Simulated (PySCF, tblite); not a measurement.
# C5H13BOS: geometry, infrared bands and NMR shifts

Wanted: the infrared bands and NMR shifts of C5H13BOS (`CCO[B@@H-]1CC[S@+]1C`), by calculation.

Programs: tblite 0.8.0 and PySCF 2.14.0, with density-fitted response routines of our own. Each step states its level of theory. These are calculated values for one molecule in the gas phase, unless marked as measured. Atoms count from 0, in the outputs and in this text.

## 1. Starting geometry

21 atoms, charge 0, multiplicity 1; geometry from: force field or distance geometry start.

Bonds of the start (Å): C0–C1 1.54, C1–O2 1.40, O2–B3 1.51, B3–C4 1.61, C4–C5 1.54, C5–S6 1.78, S6–C7 1.78, S6–B3 1.85, C0–H8 1.11, C0–H9 1.11, C0–H10 1.10, C1–H11 1.11, C1–H12 1.11, B3–H13 1.19, C4–H14 1.12, C4–H15 1.11, C5–H16 1.11, C5–H17 1.11, C7–H18 1.10, C7–H19 1.11, C7–H20 1.11.

## 2. Optimising the geometry with GFN2-xTB

Job settings and geometry (Å):

```
{"job": {"kind": "relax", "xc": "GFN2-xTB", "basis": "xTB"}, "charge": 0, "multiplicity": 1}
C      2.526200    -1.619400     0.475400
C      1.874400    -0.406900    -0.206700
O      0.793400     0.018200     0.582900
B      0.063100     1.127700    -0.131500
C     -0.942700     1.870300     0.875500
C     -2.188000     1.417500     0.094600
S     -1.329300     0.477000    -1.155600
C     -1.579900    -1.264500    -0.885700
H      1.783400    -2.445200     0.556500
H      2.864200    -1.343500     1.498200
H      3.382300    -1.967700    -0.123900
H      1.556300    -0.724400    -1.218300
H      2.643800     0.392500    -0.263100
H      0.773300     1.882900    -0.717300
H     -0.813400     2.983400     0.840900
H     -0.918700     1.461300     1.912000
H     -2.726200     2.278200    -0.351600
H     -2.849000     0.770200     0.714000
H     -0.808100    -1.840100    -1.427000
H     -2.581700    -1.553000    -1.267500
H     -1.532300    -1.497700     0.197500
```

The run is started by

```console
$ OMP_NUM_THREADS=1 python probes_run.py task.json out
```

This one command runs all jobs of the session in turn.

Log:

```text
step      E/eV     max force
  0    -703.79220    3.521
  1    -704.22723    2.240
  2    -704.49615    1.161
  3    -704.58327    0.803
  4    -704.68023    0.583
  5    -704.73235    0.417
  6    -704.76212    0.434
  7    -704.78454    0.364
  8    -704.81269    0.452
  9    -704.83782    0.359
 10    -704.85482    0.310
 11    -704.86410    0.215
 12    -704.87147    0.286
 13    -704.87845    0.234
 14    -704.88465    0.188
 15    -704.88957    0.169
 16    -704.89413    0.180
 17    -704.89918    0.197
 18    -704.90427    0.174
 19    -704.90817    0.126
 20    -704.91059    0.107
 21    -704.91240    0.114
 22    -704.91440    0.115
 23    -704.91690    0.116
 24    -704.91962    0.118
 25    -704.92230    0.124
 26    -704.92521    0.145
 27    -704.92894    0.164
 28    -704.93356    0.186
 29    -704.93775    0.160
 30    -704.94064    0.127
 31    -704.94311    0.127
 32    -704.94596    0.125
 33    -704.94921    0.147
 34    -704.95233    0.126
 35    -704.95515    0.107
 36    -704.95808    0.112
 37    -704.96144    0.122
 38    -704.96474    0.125
 39    -704.96684    0.111
 40    -704.96765    0.167
 41    -704.97000    0.098
 42    -704.97273    0.089
 43    -704.97645    0.141
 44    -704.97999    0.152
 45    -704.98406    0.150
 46    -704.98818    0.129
 47    -704.99211    0.134
 48    -704.99530    0.143
 49    -704.99790    0.125
 50    -704.99807    0.271
 51    -705.00238    0.125
 52    -705.00407    0.100
 53    -705.00576    0.088
 54    -705.00696    0.083
 55    -705.00888    0.091
 56    -705.01073    0.091
 57    -705.01227    0.088
 58    -705.01352    0.098
 59    -705.01449    0.099
 60    -705.01617    0.110
 61    -705.01770    0.078
 62    -705.01906    0.069
 63    -705.02032    0.077
 64    -705.02216    0.094
 65    -705.02403    0.099
 66    -705.02603    0.088
 67    -705.02813    0.108
 68    -705.03088    0.128
 69    -705.03403    0.131
 70    -705.03696    0.141
 71    -705.04016    0.119
 72    -705.04331    0.120
 73    -705.04638    0.127
 74    -705.04982    0.117
 75    -705.05268    0.109
 76    -705.05470    0.093
 77    -705.05588    0.124
 78    -705.05713    0.116
 79    -705.05837    0.086
 80    -705.05994    0.096
 81    -705.06120    0.097
 82    -705.06276    0.089
 83    -705.06391    0.059
 84    -705.06492    0.066
 85    -705.06583    0.070
 86    -705.06663    0.065
 87    -705.06726    0.060
 88    -705.06778    0.064
 89    -705.06836    0.074
 90    -705.06913    0.070
 91    -705.07002    0.059
 92    -705.07084    0.060
 93    -705.07157    0.049
 94    -705.07231    0.057
 95    -705.07324    0.060
 96    -705.07426    0.066
 97    -705.07533    0.066
 98    -705.07635    0.064
 99    -705.07724    0.063
100    -705.07788    0.064
101    -705.07834    0.055
102    -705.07871    0.048
103    -705.07908    0.046
104    -705.07943    0.041
105    -705.07963    0.030
106    -705.07979    0.032
107    -705.08001    0.031
108    -705.08032    0.031
109    -705.08065    0.037
110    -705.08089    0.027
111    -705.08106    0.026
112    -705.08121    0.024
113    -705.08137    0.020
114    -705.08147    0.022
115    -705.08153    0.022
116    -705.08159    0.021
117    -705.08168    0.018
118    -705.08178    0.023
119    -705.08188    0.019
120    -705.08194    0.018
121    -705.08199    0.015
122    -705.08204    0.015
123    -705.08210    0.014
124    -705.08215    0.015
125    -705.08222    0.020
126    -705.08231    0.023
127    -705.08245    0.025
128    -705.08264    0.035
129    -705.08289    0.039
130    -705.08318    0.036
131    -705.08350    0.035
132    -705.08384    0.037
133    -705.08418    0.034
134    -705.08454    0.032
135    -705.08489    0.037
136    -705.08523    0.043
137    -705.08555    0.046
138    -705.08585    0.043
139    -705.08611    0.033
140    -705.08633    0.030
141    -705.08648    0.042
142    -705.08662    0.026
143    -705.08672    0.022
144    -705.08686    0.024
145    -705.08695    0.024
146    -705.08707    0.026
147    -705.08721    0.024
148    -705.08735    0.031
149    -705.08755    0.033
150    -705.08782    0.037
151    -705.08815    0.041
152    -705.08855    0.050
153    -705.08903    0.053
154    -705.08959    0.054
155    -705.09022    0.073
156    -705.09083    0.061
157    -705.09154    0.050
158    -705.09211    0.045
159    -705.09254    0.050
160    -705.09288    0.054
161    -705.09329    0.048
162    -705.09370    0.061
163    -705.09423    0.052
164    -705.09465    0.050
165    -705.09510    0.041
166    -705.09535    0.045
167    -705.09560    0.051
168    -705.09587    0.034
169    -705.09610    0.031
170    -705.09633    0.032
171    -705.09663    0.035
172    -705.09713    0.041
173    -705.09774    0.070
174    -705.09826    0.070
175    -705.09795    0.135
176    -705.09924    0.058
177    -705.09972    0.050
178    -705.10118    0.084
179    -705.10197    0.085
180    -705.10370    0.080
181    -705.10456    0.074
182    -705.10564    0.059
183    -705.10587    0.128
184    -705.10708    0.056
185    -705.10754    0.042
186    -705.10795    0.044
187    -705.10815    0.045
188    -705.10841    0.046
189    -705.10853    0.031
190    -705.10865    0.035
191    -705.10877    0.026
192    -705.10887    0.023
193    -705.10895    0.021
194    -705.10902    0.021
195    -705.10908    0.018
196    -705.10911    0.013
197    -705.10915    0.013
198    -705.10919    0.013
199    -705.10923    0.016
200    -705.10928    0.014
201    -705.10933    0.019
202    -705.10940    0.022
203    -705.10951    0.030
204    -705.10968    0.032
205    -705.10985    0.034
206    -705.11004    0.026
207    -705.11020    0.022
208    -705.11033    0.020
209    -705.11034    0.037
210    -705.11047    0.020
211    -705.11051    0.014
212    -705.11058    0.013
213    -705.11060    0.013
214    -705.11062    0.007
```

Relaxation path: (not every step is listed)

| step | energy from step 0 (eV) | largest force (eV/Å) |
| --- | --- | --- |
| 0 | 0.0000 | 3.5210 |
| 1 | -0.4350 | 2.2398 |
| 2 | -0.7039 | 1.1611 |
| 3 | -0.7911 | 0.8028 |
| 4 | -0.8880 | 0.5830 |
| 5 | -0.9402 | 0.4174 |
| 6 | -0.9699 | 0.4337 |
| 7 | -0.9923 | 0.3639 |
| 8 | -1.0205 | 0.4519 |
| 28 | -1.1414 | 0.1863 |
| 48 | -1.2031 | 0.1430 |
| 68 | -1.2387 | 0.1283 |
| 88 | -1.2756 | 0.0636 |
| 108 | -1.2881 | 0.0314 |
| 128 | -1.2904 | 0.0347 |
| 148 | -1.2952 | 0.0315 |
| 168 | -1.3037 | 0.0340 |
| 188 | -1.3162 | 0.0456 |
| 208 | -1.3181 | 0.0201 |
| 209 | -1.3181 | 0.0368 |
| 210 | -1.3183 | 0.0197 |
| 211 | -1.3183 | 0.0141 |
| 212 | -1.3184 | 0.0130 |
| 213 | -1.3184 | 0.0132 |
| 214 | -1.3184 | 0.0071 |

Close pairs (by a distance rule), those that changed most:

```
  bond  before (Å)  after (Å)  change (Å)
 B3–S6       1.847      3.025      +1.178
 O2–B3       1.508      1.326      -0.182
 C5–S6       1.785      1.826      +0.041
 S6–C7       1.780      1.816      +0.036
C4–H14       1.121      1.093      -0.028
 C0–H8       1.114      1.087      -0.026
 C0–H9       1.112      1.088      -0.024
C7–H19       1.110      1.087      -0.024
```

The final coordinates are the input of the step that follows.

## 3. Vibrational analysis with GFN2-xTB

Job settings and geometry (Å):

```
{"job": {"kind": "ir", "xc": "GFN2-xTB", "basis": "xTB"}, "charge": 0, "multiplicity": 1}
C      3.146321    -1.051150     0.744334
C      2.122605    -0.728741    -0.337919
O      0.897377    -0.348079     0.247642
B      0.381099     0.872176     0.199315
C     -1.026142     1.097577     0.927194
C     -2.068099     1.584829    -0.073839
S     -2.007984     0.652614    -1.642847
C     -2.372505    -1.019286    -1.036159
H      2.768264    -1.836153     1.394705
H      3.343200    -0.166604     1.345794
H      4.074582    -1.384001     0.288284
H      1.926960    -1.617604    -0.948948
H      2.497408     0.071196    -0.988640
H      0.915496     1.759712    -0.372591
H     -0.943072     1.846508     1.718496
H     -1.375688     0.178149     1.399144
H     -1.870569     2.613490    -0.373266
H     -3.086541     1.514934     0.313672
H     -2.504847    -1.645939    -1.911775
H     -3.288234    -0.997772    -0.451741
H     -1.538553    -1.378911    -0.441327
```

Log:

```text
mode    cm-1     km/mol
  1      24.5      0.11
  2      39.3      0.68
  3      68.0      6.32
  4     100.2      2.21
  5     123.5      2.16
  6     160.7      2.56
  7     177.6      1.29
  8     207.8      0.13
  9     261.6      1.06
 10     283.4      0.97
 11     355.3      0.74
 12     427.6      2.23
 13     458.3      2.53
 14     671.0      1.39
 15     721.4     17.68
 16     737.1     14.70
 17     817.7     10.75
 18     834.1     18.97
 19     844.6     71.91
 20     914.1     14.58
 21     936.0     13.83
 22     947.4      3.71
 23     995.9     13.84
 24    1043.7     12.15
 25    1049.2     35.67
 26    1092.9     17.24
 27    1105.0      5.85
 28    1118.5     15.15
 29    1150.0     26.61
 30    1161.6     32.52
 31    1251.4     21.71
 32    1259.4     13.99
 33    1286.7      8.79
 34    1311.5      1.58
 35    1326.3    102.24
 36    1362.8    231.73
 37    1400.6      4.68
 38    1443.9      0.19
 39    1450.8      4.96
 40    1456.5      5.66
 41    1473.9      0.21
 42    1479.7      3.92
 43    1492.2      1.27
 44    1494.7      3.17
 45    2512.6    152.07
 46    2903.1     42.13
 47    2926.6     33.54
 48    2949.4     30.65
 49    2963.3     46.58
 50    2995.4     15.31
 51    3005.7     30.89
 52    3021.2     12.50
 53    3035.5      5.84
 54    3039.8     27.25
 55    3045.1     16.98
 56    3048.6     32.35
 57    3061.7      6.12
```

Which atoms move in the most intense modes:

```csv
cm⁻¹,km/mol,atoms
845,71.9,"H13 20 %, B3 17 %, C4 12 %, H14 10 %"
1049,35.7,"C1 23 %, C0 15 %, H13 15 %"
1326,102.2,"H12 42 %, H11 18 %, C1 18 %"
1363,231.7,"B3 39 %, O2 26 %, H11 11 %"
2513,152.1,H13 93 %
2903,42.1,H12 82 %
2927,33.5,"H11 84 %, H12 11 %"
2963,46.6,H14 86 %
```

The optimised geometry no longer has the bonds of the starting formula, so what follows describes that rearranged structure.

## 4. Nuclear shieldings: PBE0/pcSseg-1

The job, as its differences from that of step 3:

```diff
@@ -1,2 +1,2 @@
-{"job": {"kind": "ir", "xc": "GFN2-xTB", "basis": "xTB"}, "charge": 0, "multiplicity": 1}
+{"job": {"kind": "nmr", "xc": "PBE0", "basis": "pcSseg-1"}, "charge": 0, "multiplicity": 1}
 C      3.146321    -1.051150     0.744334
```

Level: GIAO PBE0/pcSseg-1 NMR shielding, non-relativistic, gas phase.

Log:

```text
coarse grid: 17288 points
cycle   1  E = -695.9644180073  dE =  6.871e-01  |g| = 6.270e-01  |ddm| = 3.867e+00
cycle   2  E = -695.8882581309  dE =  7.616e-02  |g| = 9.090e-01  |ddm| = 1.305e+00
cycle   3  E = -696.0450840512  dE = -1.568e-01  |g| = 1.266e-01  |ddm| = 8.478e-01
cycle   4  E = -696.0481451799  dE = -3.061e-03  |g| = 3.585e-02  |ddm| = 1.178e-01
cycle   5  E = -696.0484240746  dE = -2.789e-04  |g| = 8.406e-03  |ddm| = 3.458e-02
cycle   6  E = -696.0484409152  dE = -1.684e-05  |g| = 2.966e-03  |ddm| = 1.334e-02
cycle   7  E = -696.0484429147  dE = -1.999e-06  |g| = 6.364e-04  |ddm| = 3.423e-03
final grid: 160040 points
cycle   8  E = -696.1091716176  dE = -5.473e-05  |g| = 1.287e-02  |ddm| = 3.237e-02
cycle   9  E = -696.1091400465  dE =  3.157e-05  |g| = 1.821e-02  |ddm| = 2.074e-02
cycle  10  E = -696.1092068499  dE = -6.680e-05  |g| = 1.895e-03  |ddm| = 1.272e-02
cycle  11  E = -696.1092075847  dE = -7.348e-07  |g| = 3.003e-04  |ddm| = 1.749e-03
cycle  12  E = -696.1092076035  dE = -1.880e-08  |g| = 9.580e-05  |ddm| = 3.897e-04
cycle  13  E = -696.1092076057  dE = -2.264e-09  |g| = 3.087e-05  |ddm| = 1.227e-04
cycle  14  E = -696.1092076060  dE = -2.119e-10  |g| = 5.954e-06  |ddm| = 2.743e-05
converged SCF energy = -696.1092076060

GIAO shielding tensors (ppm)
atom      isotropic    diamagn.    paramagn.     s11        s22        s33       span
  0 C      165.544     246.526     -80.982    147.372    163.812    185.448     38.076
  1 C      114.697     241.354    -126.657     82.924     94.489    166.679     83.755
  2 O      122.996     398.841    -275.845    -44.821     95.844    317.964    362.785
  3 B       55.065     194.200    -139.135     20.425     51.521     93.248     72.823
  4 C      164.398     254.226     -89.828    140.230    171.153    181.811     41.581
  5 C      152.451     249.511     -97.060    141.595    148.656    167.103     25.509
  6 S      529.434    1057.383    -527.949    424.705    460.625    702.972    278.266
  7 C      169.702     252.115     -82.413    153.393    169.646    186.068     32.676
  8 H       30.020      28.828       1.192     26.390     28.604     35.065      8.675
  9 H       30.521      28.894       1.627     26.933     29.193     35.437      8.504
 10 H       30.648      26.015       4.632     26.817     27.476     37.650     10.832
 11 H       27.248      29.798      -2.551     22.421     27.965     31.357      8.936
 12 H       27.521      29.764      -2.243     23.267     28.591     30.705      7.438
 13 H       26.389      32.327      -5.939     24.536     25.591     29.040      4.504
 14 H       30.590      31.891      -1.300     25.941     28.494     37.335     11.394
 15 H       30.342      34.742      -4.400     28.187     29.401     33.440      5.253
 16 H       29.051      30.566      -1.515     23.903     27.438     35.812     11.909
 17 H       28.994      30.061      -1.067     23.053     28.065     35.865     12.812
 18 H       29.944      29.974      -0.030     25.319     26.520     37.992     12.673
 19 H       30.056      30.229      -0.173     25.372     27.259     37.536     12.164
 20 H       28.951      33.327      -4.377     22.744     29.224     34.884     12.140
```

Wall time 70 s (1 thread of Arm Neoverse N1, shared host); peak memory 0.93 GiB.

Shifts follow as δ = σ(reference) − σ, with reference shieldings (ppm) from runs at the same level and on the same kind of geometry: ¹H TMS 31.72, ¹³C TMS 186.9, ¹⁷O H2O 336.1, ¹¹B BF3·OEt2 100.1, ³³S CS2 504. The references are single molecules in the gas phase, so shifts against H2O, NH3, PH3, H3PO4 or CFCl3 are not on the usual liquid scales and can be off by tens of ppm. Each atom is listed at this fixed geometry, with no averaging over motion; a spectrum would average atoms that exchange fast.

```csv
atoms,σ (ppm),δ (ppm)
C1,114.7,72.2
C5,152.5,34.5
C4,164.4,22.5
C0,165.5,21.4
C7,169.7,17.2
H13,26.39,5.33
H11,27.25,4.47
H12,27.52,4.20
H20,28.95,2.77
H17,28.99,2.72
H16,29.05,2.67
H18,29.94,1.77
H8,30.02,1.70
H19,30.06,1.66
H15,30.34,1.37
H9,30.52,1.20
H14,30.59,1.13
H10,30.65,1.07
O2,123.0,213.1
B3,55.1,45.0
S6,529,-26
```

Charges from the same density, by scheme (e):

```
atoms  Mulliken    IAO  Hirshfeld  ESP fit
   C0     -0.30  -0.43      -0.12    -0.44
   C1      0.03  -0.04       0.02     0.39
   O2     -0.47  -0.35      -0.14    -0.44
   B3      0.45   0.25       0.16     0.37
   C4     -0.43  -0.42      -0.16    -0.15
   C5     -0.32  -0.32      -0.07    -0.26
   S6     -0.10   0.08      -0.01    -0.21
   C7     -0.38  -0.51      -0.12    -0.43
```

Mayer bond orders: C0–C1 1.06, C1–O2 0.86, O2–B3 1.25, B3–C4 0.94, C4–C5 1.02, C5–S6 1.00, S6–C7 0.99, S6–B3 0.05.


## 5. Outcome

| quantity | value |
| --- | --- |
| strongest single infrared mode (GFN2-xTB) | 1363 cm⁻¹, 232 km/mol |
| zero-point energy (GFN2-xTB) | 109.8 kcal/mol |
| ¹³C shifts against TMS (PBE0/pcSseg-1) | 72.2, 34.5, 22.5, 21.4, 17.2 ppm |
| ¹H shifts against TMS (PBE0/pcSseg-1) | 5.33, 4.47, 4.20, 2.77, 2.72, 2.67, 1.77, 1.70, 1.66, 1.37, 1.20, 1.13, 1.07 ppm |
| ¹⁷O shifts against H2O (PBE0/pcSseg-1) | 213.1 ppm |
| ¹¹B shifts against BF3·OEt2 (PBE0/pcSseg-1) | 45.0 ppm |
| ³³S shifts against CS2 (PBE0/pcSseg-1) | -26 ppm |

**Reading.** Over 214 steps the energy fell by 1.318 eV; of the close pairs, B3–S6 changed most, 1.847 to 3.025 Å. All 57 modes are real, so the xTB geometry is a minimum. The strongest single mode, at 1363 cm⁻¹, is carried by B3, O2, H11. GFN2-xTB is a fitted tight-binding method: band positions and strengths are rough. Its intensities can rank the bands wrongly. The structure rearranged or came apart on optimisation; the results belong to the end geometry, not to the formula as drawn. Shifts at one fixed geometry are not the observed spectrum, which averages over the motion. At PBE0/pcSseg-1: The widest tensor belongs to O2: span 363 ppm, with a paramagnetic part of -276 ppm.
